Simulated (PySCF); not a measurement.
**CH₇NOSi: core binding energies at several levels of theory**

Aim: compute the core binding energies of CH₇NOSi (`NC[SiH2]O`) at several levels, and see how far they spread and what each costs.

Programs: PySCF 2.14.0, with density-fitted response routines of our own. Each step states its level of theory. These are calculated values for one molecule in the gas phase, unless marked as measured. Atoms count from 0, in the outputs and in this text.

### Step 1. The starting structure

11 atoms, charge 0, multiplicity 1; geometry from: GFN2-xTB. The atoms were then displaced at random by about 0.01 Å, so the start is not that level's minimum.

Bonds of the start (Å): N0–C1 1.44, C1–Si2 1.90, Si2–O3 1.64, N0–H4 1.00, N0–H5 1.04, C1–H6 1.09, C1–H7 1.09, Si2–H8 1.45, Si2–H9 1.49, O3–H10 0.98.

### Step 2. Geometry optimisation at PBE0-D3(BJ)/def2-SVP

Job settings and geometry (Å):

```
{"job": {"xc": "PBE0", "basis": "def2-SVP", "d3": "d3bj", "grid": 1, "shake": 0.01, "kind": "geom"}, "charge": 0, "multiplicity": 1}
N     -1.156290     0.848790     0.010270
C     -0.735620    -0.521060    -0.111050
Si     1.159260    -0.529320    -0.033080
O      1.743590     0.744200    -0.888800
H     -0.967360     1.217000     0.925040
H     -2.187590     0.942340    -0.114690
H     -1.173120    -1.176100     0.645640
H     -1.050320    -0.877000    -1.086660
H      1.734640    -1.723120    -0.616180
H      1.598680    -0.378930     1.382600
H      1.072240     1.427350    -1.088830
```

Launch:

```bash
$ OMP_NUM_THREADS=1 python probes_run.py task.json out
```

This one command runs all jobs of the session in turn.

Log:

```text
step   0  E = -461.27920971  max force = 0.026056
step   1  E = -461.28397891  max force = 0.003158
step   2  E = -461.28418096  max force = 0.000804
step   3  E = -461.28429802  max force = 0.001809
step   4  E = -461.28434954  max force = 0.001209
step   5  E = -461.28437344  max force = 0.000950
step   6  E = -461.28438883  max force = 0.000488
step   7  E = -461.28439903  max force = 0.000509
step   8  E = -461.28440513  max force = 0.000293
optimisation converged
```

It took 22 s on 1 thread of Arm Neoverse V2, shared host; peak memory 0.39 GiB.

Step by step:

| step | energy from step 0 (eV) | largest force component (eV/Å) |
| --- | --- | --- |
| 0 | 0.0000 | 1.3399 |
| 1 | -0.1298 | 0.1624 |
| 2 | -0.1353 | 0.0413 |
| 3 | -0.1385 | 0.0930 |
| 4 | -0.1399 | 0.0622 |
| 5 | -0.1405 | 0.0489 |
| 6 | -0.1409 | 0.0251 |
| 7 | -0.1412 | 0.0262 |
| 8 | -0.1414 | 0.0151 |

Close pairs (by a distance rule), those that changed most:

| bond | before (Å) | after (Å) | change (Å) |
| --- | --- | --- | --- |
| Si2–H8 | 1.448 | 1.492 | +0.044 |
| N0–C1 | 1.438 | 1.465 | +0.027 |
| N0–H5 | 1.043 | 1.018 | -0.025 |
| Si2–O3 | 1.642 | 1.663 | +0.022 |
| C1–H7 | 1.085 | 1.103 | +0.018 |
| C1–H6 | 1.092 | 1.108 | +0.015 |
| N0–H4 | 1.004 | 1.019 | +0.015 |
| Si2–H9 | 1.490 | 1.499 | +0.009 |

The final coordinates are the input of the step that follows.

| at the end point | value |
| --- | --- |
| point group (found at 0.08 Å tolerance) | C1 |
| rotational constants (GHz, main isotopes) | 9.286, 4.398, 3.314 |
| dipole moment (D) | 3.45 |

### Step 3. Core-electron binding energies: SCAN, X2C

Job settings and geometry (Å):

```
{"job": {"kind": "xps"}, "charge": 0, "multiplicity": 1}
N     -1.095394     0.875893    -0.023947
C     -0.688090    -0.529864    -0.083663
Si     1.212595    -0.523494    -0.024972
O      1.591998     0.858076    -0.870171
H     -1.053200     1.225628     0.931922
H     -2.056130     1.003412    -0.335072
H     -1.164915    -1.192801     0.664628
H     -0.968395    -0.926513    -1.074139
H      1.802674    -1.732902    -0.668756
H      1.690940    -0.463407     1.394161
H      0.766162     1.380235    -0.886206
```

With the program's defaults for keys left out, this is: delta-SCF UKS SCAN, pcX-2 on the ionised atom, pcseg-1 elsewhere, spin-free X2C.

Log:

```text
ground state, core basis on atom 0 (N), 126 functions
  cycle   1  E = -462.24691914  |g| = 7.62e-01
  cycle   2  E = -461.95269567  |g| = 1.42e+00
  cycle   3  E = -462.35986625  |g| = 1.45e-01
  cycle   4  E = -462.36383162  |g| = 7.15e-02
  cycle   5  E = -462.36497822  |g| = 1.56e-02
  cycle   6  E = -462.36502618  |g| = 6.29e-03
  cycle   7  E = -462.36503531  |g| = 1.20e-03
  cycle   8  E = -462.36503775  |g| = 1.88e-04
  E(ground) = -462.40472633 Eh
hole in N 1s of atom 0
  cycle   1  E = -446.77039625  |g| = 1.85e+00
  cycle   2  E = -446.09208679  |g| = 2.08e+00
  cycle   3  E = -447.40728358  |g| = 3.92e-01
  cycle   4  E = -447.44998396  |g| = 1.66e-01
  cycle   5  E = -447.45828735  |g| = 8.05e-02
  cycle   6  E = -447.46078780  |g| = 1.12e-02
  cycle   7  E = -447.46084383  |g| = 4.61e-03
  cycle   8  E = -447.46085647  |g| = 1.83e-03
  cycle   9  E = -447.46085791  |g| = 4.84e-04
  E(ion) = -447.49982407 Eh   <S^2> = 0.7651   hole on atom = 1.000   binding energy = 405.583 eV
ground state, core basis on atom 1 (C), 126 functions
  cycle   1  E = -462.35434984  |g| = 5.88e-02
  cycle   2  E = -462.35425318  |g| = 2.95e-02
  cycle   3  E = -462.35427943  |g| = 2.75e-02
  cycle   4  E = -462.35444010  |g| = 2.01e-03
  cycle   5  E = -462.35444251  |g| = 6.45e-04
  cycle   6  E = -462.35444292  |g| = 1.15e-04
  E(ground) = -462.39516422 Eh
hole in C 1s of atom 1
  cycle   1  E = -451.08721602  |g| = 1.51e+00
  cycle   2  E = -450.28193071  |g| = 1.92e+00
  cycle   3  E = -451.59531545  |g| = 3.83e-01
  cycle   4  E = -451.62799860  |g| = 2.59e-01
  cycle   5  E = -451.65255581  |g| = 6.61e-02
  cycle   6  E = -451.65402948  |g| = 2.25e-02
  cycle   7  E = -451.65423593  |g| = 8.35e-03
  cycle   8  E = -451.65427551  |g| = 2.38e-03
  cycle   9  E = -451.65428156  |g| = 1.17e-03
  cycle  10  E = -451.65428378  |g| = 3.23e-04
  E(ion) = -451.69414737 Eh   <S^2> = 0.7716   hole on atom = 1.000   binding energy = 291.190 eV
ground state, core basis on atom 2 (Si), 137 functions
  cycle   1  E = -462.45452154  |g| = 2.89e-01
  cycle   2  E = -462.45462181  |g| = 4.59e-02
  cycle   3  E = -462.45464510  |g| = 3.50e-02
  cycle   4  E = -462.45484012  |g| = 7.41e-03
  cycle   5  E = -462.45485554  |g| = 1.18e-03
  cycle   6  E = -462.45485678  |g| = 2.28e-04
  E(ground) = -462.45385845 Eh
hole in Si 1s of atom 2
  cycle   1  E = -393.52631360  |g| = 4.35e+00
  cycle   2  E = -393.62008548  |g| = 2.16e+00
  cycle   3  E = -394.19333375  |g| = 8.72e-01
  cycle   4  E = -394.50763982  |g| = 4.15e-01
  cycle   5  E = -394.56460125  |g| = 1.52e-01
  cycle   6  E = -394.57436398  |g| = 4.46e-02
  cycle   7  E = -394.57502096  |g| = 2.13e-02
  cycle   8  E = -394.57523020  |g| = 3.83e-03
  cycle   9  E = -394.57523550  |g| = 1.48e-03
  cycle  10  E = -394.57523760  |g| = 4.19e-04
  E(ion) = -394.58216195 Eh   <S^2> = 0.7522   hole on atom = 1.000   binding energy = 1846.883 eV
hole in Si 2p of atom 2
  cycle   1  E = -458.18704337  |g| = 1.24e+00
  cycle   2  E = -458.07876667  |g| = 1.10e+00
  cycle   3  E = -458.44461783  |g| = 3.55e-01
  cycle   4  E = -458.49416038  |g| = 1.44e-01
  cycle   5  E = -458.50113973  |g| = 4.54e-02
  cycle   6  E = -458.50200460  |g| = 1.87e-02
  cycle   7  E = -458.50215805  |g| = 4.30e-03
  cycle   8  E = -458.50216627  |g| = 1.20e-03
  cycle   9  E = -458.50216591  |g| = 3.69e-04
  E(ion) = -458.51222871 Eh   <S^2> = 0.7518   hole on atom = 1.003   binding energy = 107.257 eV
  2p3/2 = 107.022 eV   2p1/2 = 107.646 eV
ground state, core basis on atom 3 (O), 126 functions
  cycle   1  E = -462.38468885  |g| = 9.96e-02
  cycle   2  E = -462.38415444  |g| = 6.96e-02
  cycle   3  E = -462.38444051  |g| = 5.88e-02
  cycle   4  E = -462.38502655  |g| = 5.56e-03
  cycle   5  E = -462.38503558  |g| = 5.45e-04
  cycle   6  E = -462.38503751  |g| = 2.49e-04
  E(ground) = -462.42338661 Eh
hole in O 1s of atom 3
  cycle   1  E = -441.80497840  |g| = 2.22e+00
  cycle   2  E = -441.11731965  |g| = 2.29e+00
  cycle   3  E = -442.50213017  |g| = 5.46e-01
  cycle   4  E = -442.54824214  |g| = 3.89e-01
  cycle   5  E = -442.61940347  |g| = 6.51e-02
  cycle   6  E = -442.62107400  |g| = 1.45e-02
  cycle   7  E = -442.62116123  |g| = 7.23e-03
  cycle   8  E = -442.62118818  |g| = 1.38e-03
  cycle   9  E = -442.62119058  |g| = 4.55e-04
  E(ion) = -442.66005772 Eh   <S^2> = 0.7617   hole on atom = 1.000   binding energy = 537.788 eV
```

Wall time 19 s (1 thread of Arm Neoverse V2, shared host); peak memory 0.43 GiB.

The holes in one table. −ε is the ground-state orbital energy:

| hole | stands for | environment | ΔSCF (eV; 2p as the shell's mean) | −ε (eV) | ⟨S²⟩ |
| --- | --- | --- | --- | --- | --- |
| N1s on N0 | N0 | amine nitrogen | 405.58 | 386.2 | 0.765 |
| C1s on C1 | C1 | sp3 CH2 bonded to N and Si | 291.19 | 274.2 | 0.772 |
| Si1s on Si2 | Si2 | silicon bonded to C, O, 2 H | 1846.88 | 1793.4 | 0.752 |
| Si2p on Si2 | Si2 | silicon bonded to C, O, 2 H | 107.23 | 96.2 | 0.752 |
| O1s on O3 | O3 | oxygen bonded to Si, H | 537.79 | 516.0 | 0.762 |

With the spin-orbit splitting: Si2 2p3/2 107.02, 2p1/2 107.65 eV. The table gives each 2p level as the mean over the whole 2p shell (two parts 2p3/2, one part 2p1/2), which differs a little from the single hole in the log.

### Step 4. Core-electron binding energies: B3LYP, X2C

The job, as its differences from that of step 3:

```diff
@@ -1,2 +1,2 @@
-{"job": {"kind": "xps"}, "charge": 0, "multiplicity": 1}
+{"job": {"kind": "xps", "xc": "B3LYP"}, "charge": 0, "multiplicity": 1}
 N     -1.095394     0.875893    -0.023947
```

With the program's defaults for keys left out, this is: delta-SCF UKS B3LYP, pcX-2 on the ionised atom, pcseg-1 elsewhere, spin-free X2C.

Log:

```text
ground state, core basis on atom 0 (N), 126 functions
  cycle   1  E = -462.36154864  |g| = 7.55e-01
  cycle   2  E = -462.14086561  |g| = 1.30e+00
  cycle   3  E = -462.47128158  |g| = 9.99e-02
  cycle   4  E = -462.47281124  |g| = 5.81e-02
  cycle   5  E = -462.47353975  |g| = 9.74e-03
  cycle   6  E = -462.47355704  |g| = 3.47e-03
  cycle   7  E = -462.47355981  |g| = 4.45e-04
  E(ground) = -462.47375003 Eh
hole in N 1s of atom 0
  cycle   1  E = -446.88744336  |g| = 1.86e+00
  cycle   2  E = -446.40600659  |g| = 1.99e+00
  cycle   3  E = -447.54015709  |g| = 2.99e-01
  cycle   4  E = -447.56732587  |g| = 7.83e-02
  cycle   5  E = -447.56887320  |g| = 4.44e-02
  cycle   6  E = -447.56960519  |g| = 4.06e-03
  cycle   7  E = -447.56961520  |g| = 1.20e-03
  cycle   8  E = -447.56961559  |g| = 7.41e-04
  cycle   9  E = -447.56961650  |g| = 2.39e-04
  E(ion) = -447.56978423 Eh   <S^2> = 0.7590   hole on atom = 1.000   binding energy = 405.558 eV
ground state, core basis on atom 1 (C), 126 functions
  cycle   1  E = -462.46303783  |g| = 4.27e-02
  cycle   2  E = -462.46300901  |g| = 1.90e-02
  cycle   3  E = -462.46303701  |g| = 1.59e-02
  cycle   4  E = -462.46309643  |g| = 1.89e-03
  cycle   5  E = -462.46309698  |g| = 3.32e-04
  E(ground) = -462.46315436 Eh
hole in C 1s of atom 1
  cycle   1  E = -451.20066824  |g| = 1.51e+00
  cycle   2  E = -450.59383855  |g| = 1.82e+00
  cycle   3  E = -451.72360396  |g| = 3.03e-01
  cycle   4  E = -451.74909607  |g| = 1.72e-01
  cycle   5  E = -451.75992980  |g| = 3.76e-02
  cycle   6  E = -451.76042555  |g| = 1.33e-02
  cycle   7  E = -451.76049830  |g| = 2.65e-03
  cycle   8  E = -451.76050309  |g| = 8.36e-04
  cycle   9  E = -451.76050393  |g| = 2.78e-04
  E(ion) = -451.76056740 Eh   <S^2> = 0.7605   hole on atom = 1.000   binding energy = 291.232 eV
ground state, core basis on atom 2 (Si), 137 functions
  cycle   1  E = -462.53586589  |g| = 1.67e-01
  cycle   2  E = -462.53601522  |g| = 4.22e-02
  cycle   3  E = -462.53612372  |g| = 2.27e-02
  cycle   4  E = -462.53620221  |g| = 5.36e-03
  cycle   5  E = -462.53621033  |g| = 8.68e-04
  cycle   6  E = -462.53621141  |g| = 2.40e-04
  E(ground) = -462.53637641 Eh
hole in Si 1s of atom 2
  cycle   1  E = -393.64522630  |g| = 4.39e+00
  cycle   2  E = -393.99036140  |g| = 2.01e+00
  cycle   3  E = -394.50067925  |g| = 6.90e-01
  cycle   4  E = -394.66034185  |g| = 3.66e-01
  cycle   5  E = -394.70787877  |g| = 9.69e-02
  cycle   6  E = -394.71210294  |g| = 1.90e-02
  cycle   7  E = -394.71223983  |g| = 8.18e-03
  cycle   8  E = -394.71227056  |g| = 1.08e-03
  cycle   9  E = -394.71227084  |g| = 4.31e-04
  E(ion) = -394.71244589 Eh   <S^2> = 0.7517   hole on atom = 1.000   binding energy = 1845.583 eV
hole in Si 2p of atom 2
  cycle   1  E = -458.27555847  |g| = 1.23e+00
  cycle   2  E = -458.28858929  |g| = 9.92e-01
  cycle   3  E = -458.56565841  |g| = 2.60e-01
  cycle   4  E = -458.58958264  |g| = 1.12e-01
  cycle   5  E = -458.59393051  |g| = 2.76e-02
  cycle   6  E = -458.59427889  |g| = 8.57e-03
  cycle   7  E = -458.59431285  |g| = 1.05e-03
  cycle   8  E = -458.59431341  |g| = 5.11e-04
  cycle   9  E = -458.59431333  |g| = 2.01e-04
  E(ion) = -458.59447713 Eh   <S^2> = 0.7520   hole on atom = 1.002   binding energy = 107.265 eV
  2p3/2 = 107.036 eV   2p1/2 = 107.655 eV
ground state, core basis on atom 3 (O), 126 functions
  cycle   1  E = -462.49261902  |g| = 6.85e-02
  cycle   2  E = -462.49251820  |g| = 3.75e-02
  cycle   3  E = -462.49257450  |g| = 3.45e-02
  cycle   4  E = -462.49277016  |g| = 3.45e-03
  cycle   5  E = -462.49277288  |g| = 2.47e-04
  E(ground) = -462.49308401 Eh
hole in O 1s of atom 3
  cycle   1  E = -441.92774558  |g| = 2.23e+00
  cycle   2  E = -441.51666689  |g| = 2.18e+00
  cycle   3  E = -442.68156713  |g| = 3.95e-01
  cycle   4  E = -442.70353360  |g| = 2.73e-01
  cycle   5  E = -442.73671917  |g| = 3.68e-02
  cycle   6  E = -442.73720918  |g| = 8.10e-03
  cycle   7  E = -442.73723906  |g| = 2.83e-03
  cycle   8  E = -442.73724321  |g| = 3.94e-04
  E(ion) = -442.73746572 Eh   <S^2> = 0.7567   hole on atom = 1.000   binding energy = 537.578 eV
```

It took 20 s on 1 thread of Arm Neoverse V2, shared host; peak memory 0.54 GiB.

The holes in one table. −ε is the ground-state orbital energy:

| hole | stands for | environment | ΔSCF (eV; 2p as the shell's mean) | −ε (eV) | ⟨S²⟩ |
| --- | --- | --- | --- | --- | --- |
| N1s on N0 | N0 | amine nitrogen | 405.56 | 390.0 | 0.759 |
| C1s on C1 | C1 | sp3 CH2 bonded to N and Si | 291.23 | 277.6 | 0.761 |
| Si1s on Si2 | Si2 | silicon bonded to C, O, 2 H | 1845.58 | 1803.0 | 0.752 |
| Si2p on Si2 | Si2 | silicon bonded to C, O, 2 H | 107.24 | 98.8 | 0.752 |
| O1s on O3 | O3 | oxygen bonded to Si, H | 537.58 | 520.2 | 0.757 |

With the spin-orbit splitting: Si2 2p3/2 107.04, 2p1/2 107.66 eV. The table gives each 2p level as the mean over the whole 2p shell (two parts 2p3/2, one part 2p1/2), which differs a little from the single hole in the log.

### Step 5. Core holes by ΔSCF: PBE0, X2C

The job, as its differences from that of step 4:

```diff
@@ -1,2 +1,2 @@
-{"job": {"kind": "xps", "xc": "B3LYP"}, "charge": 0, "multiplicity": 1}
+{"job": {"kind": "xps", "xc": "PBE0"}, "charge": 0, "multiplicity": 1}
 N     -1.095394     0.875893    -0.023947
```

With the program's defaults for keys left out, this is: delta-SCF UKS PBE0, pcX-2 on the ionised atom, pcseg-1 elsewhere, spin-free X2C.

Log:

```text
ground state, core basis on atom 0 (N), 126 functions
  cycle   1  E = -462.03458573  |g| = 6.83e-01
  cycle   2  E = -461.89891403  |g| = 1.08e+00
  cycle   3  E = -462.12510102  |g| = 7.84e-02
  cycle   4  E = -462.12605107  |g| = 4.32e-02
  cycle   5  E = -462.12645446  |g| = 7.25e-03
  cycle   6  E = -462.12646660  |g| = 2.26e-03
  cycle   7  E = -462.12646711  |g| = 3.78e-04
  E(ground) = -462.12673557 Eh
hole in N 1s of atom 0
  cycle   1  E = -446.55636444  |g| = 1.86e+00
  cycle   2  E = -446.21151095  |g| = 1.87e+00
  cycle   3  E = -447.21365976  |g| = 2.80e-01
  cycle   4  E = -447.23819529  |g| = 6.53e-02
  cycle   5  E = -447.23931661  |g| = 3.60e-02
  cycle   6  E = -447.23980036  |g| = 3.99e-03
  cycle   7  E = -447.23981031  |g| = 1.53e-03
  cycle   8  E = -447.23981230  |g| = 8.84e-04
  cycle   9  E = -447.23981371  |g| = 2.00e-04
  E(ion) = -447.24003979 Eh   <S^2> = 0.7610   hole on atom = 1.000   binding energy = 405.088 eV
ground state, core basis on atom 1 (C), 126 functions
  cycle   1  E = -462.11631360  |g| = 5.83e-02
  cycle   2  E = -462.11630716  |g| = 1.58e-02
  cycle   3  E = -462.11630479  |g| = 1.62e-02
  cycle   4  E = -462.11636431  |g| = 1.16e-03
  cycle   5  E = -462.11636381  |g| = 2.84e-04
  E(ground) = -462.11652731 Eh
hole in C 1s of atom 1
  cycle   1  E = -450.87351825  |g| = 1.51e+00
  cycle   2  E = -450.41700355  |g| = 1.69e+00
  cycle   3  E = -451.39900242  |g| = 2.88e-01
  cycle   4  E = -451.42462834  |g| = 1.44e-01
  cycle   5  E = -451.43227670  |g| = 3.21e-02
  cycle   6  E = -451.43265394  |g| = 1.07e-02
  cycle   7  E = -451.43270318  |g| = 2.68e-03
  cycle   8  E = -451.43270896  |g| = 9.33e-04
  cycle   9  E = -451.43271047  |g| = 2.73e-04
  E(ion) = -451.43283257 Eh   <S^2> = 0.7640   hole on atom = 1.000   binding energy = 290.718 eV
ground state, core basis on atom 2 (Si), 137 functions
  cycle   1  E = -462.18821023  |g| = 2.10e-01
  cycle   2  E = -462.18831813  |g| = 3.45e-02
  cycle   3  E = -462.18835557  |g| = 2.59e-02
  cycle   4  E = -462.18848292  |g| = 5.42e-03
  cycle   5  E = -462.18848929  |g| = 8.18e-04
  cycle   6  E = -462.18848964  |g| = 1.83e-04
  E(ground) = -462.18870464 Eh
hole in Si 1s of atom 2
  cycle   1  E = -393.32970643  |g| = 4.38e+00
  cycle   2  E = -393.79185986  |g| = 1.88e+00
  cycle   3  E = -394.23766609  |g| = 6.02e-01
  cycle   4  E = -394.35948460  |g| = 3.09e-01
  cycle   5  E = -394.39405343  |g| = 7.64e-02
  cycle   6  E = -394.39667942  |g| = 1.34e-02
  cycle   7  E = -394.39674898  |g| = 5.76e-03
  cycle   8  E = -394.39676480  |g| = 7.42e-04
  cycle   9  E = -394.39676488  |g| = 3.28e-04
  E(ion) = -394.39697850 Eh   <S^2> = 0.7518   hole on atom = 1.000   binding energy = 1844.707 eV
hole in Si 2p of atom 2
  cycle   1  E = -457.94185489  |g| = 1.22e+00
  cycle   2  E = -458.00390533  |g| = 9.13e-01
  cycle   3  E = -458.23712149  |g| = 2.32e-01
  cycle   4  E = -458.25634953  |g| = 9.63e-02
  cycle   5  E = -458.25957711  |g| = 2.33e-02
  cycle   6  E = -458.25982935  |g| = 6.44e-03
  cycle   7  E = -458.25984885  |g| = 1.01e-03
  cycle   8  E = -458.25984964  |g| = 4.48e-04
  E(ion) = -458.26005176 Eh   <S^2> = 0.7525   hole on atom = 1.002   binding energy = 106.904 eV
  2p3/2 = 106.676 eV   2p1/2 = 107.292 eV
ground state, core basis on atom 3 (O), 126 functions
  cycle   1  E = -462.14571971  |g| = 9.08e-02
  cycle   2  E = -462.14564918  |g| = 3.30e-02
  cycle   3  E = -462.14559075  |g| = 3.87e-02
  cycle   4  E = -462.14584337  |g| = 2.35e-03
  cycle   5  E = -462.14584532  |g| = 2.30e-04
  E(ground) = -462.14620907 Eh
hole in O 1s of atom 3
  cycle   1  E = -441.59654873  |g| = 2.23e+00
  cycle   2  E = -441.35629377  |g| = 2.05e+00
  cycle   3  E = -442.37101686  |g| = 3.36e-01
  cycle   4  E = -442.39156221  |g| = 1.98e-01
  cycle   5  E = -442.40897187  |g| = 2.87e-02
  cycle   6  E = -442.40927409  |g| = 6.02e-03
  cycle   7  E = -442.40929095  |g| = 2.38e-03
  cycle   8  E = -442.40929402  |g| = 4.09e-04
  E(ion) = -442.40957586 Eh   <S^2> = 0.7579   hole on atom = 1.000   binding energy = 537.061 eV
```

It took 19 s on 1 thread of Arm Neoverse V2, shared host; peak memory 0.52 GiB.

Binding energies by hole, beside the orbital energy of the ground state; the difference holds orbital relaxation and, for a density functional, its self-interaction error:

| hole | stands for | environment | ΔSCF (eV; 2p as the shell's mean) | −ε (eV) | ⟨S²⟩ |
| --- | --- | --- | --- | --- | --- |
| N1s on N0 | N0 | amine nitrogen | 405.09 | 391.8 | 0.761 |
| C1s on C1 | C1 | sp3 CH2 bonded to N and Si | 290.72 | 279.0 | 0.764 |
| Si1s on Si2 | Si2 | silicon bonded to C, O, 2 H | 1844.71 | 1806.7 | 0.752 |
| Si2p on Si2 | Si2 | silicon bonded to C, O, 2 H | 106.88 | 99.5 | 0.753 |
| O1s on O3 | O3 | oxygen bonded to Si, H | 537.06 | 522.4 | 0.758 |

With the spin-orbit splitting: Si2 2p3/2 106.68, 2p1/2 107.29 eV. The table gives each 2p level as the mean over the whole 2p shell (two parts 2p3/2, one part 2p1/2), which differs a little from the single hole in the log.

[end of part 1 of 3]
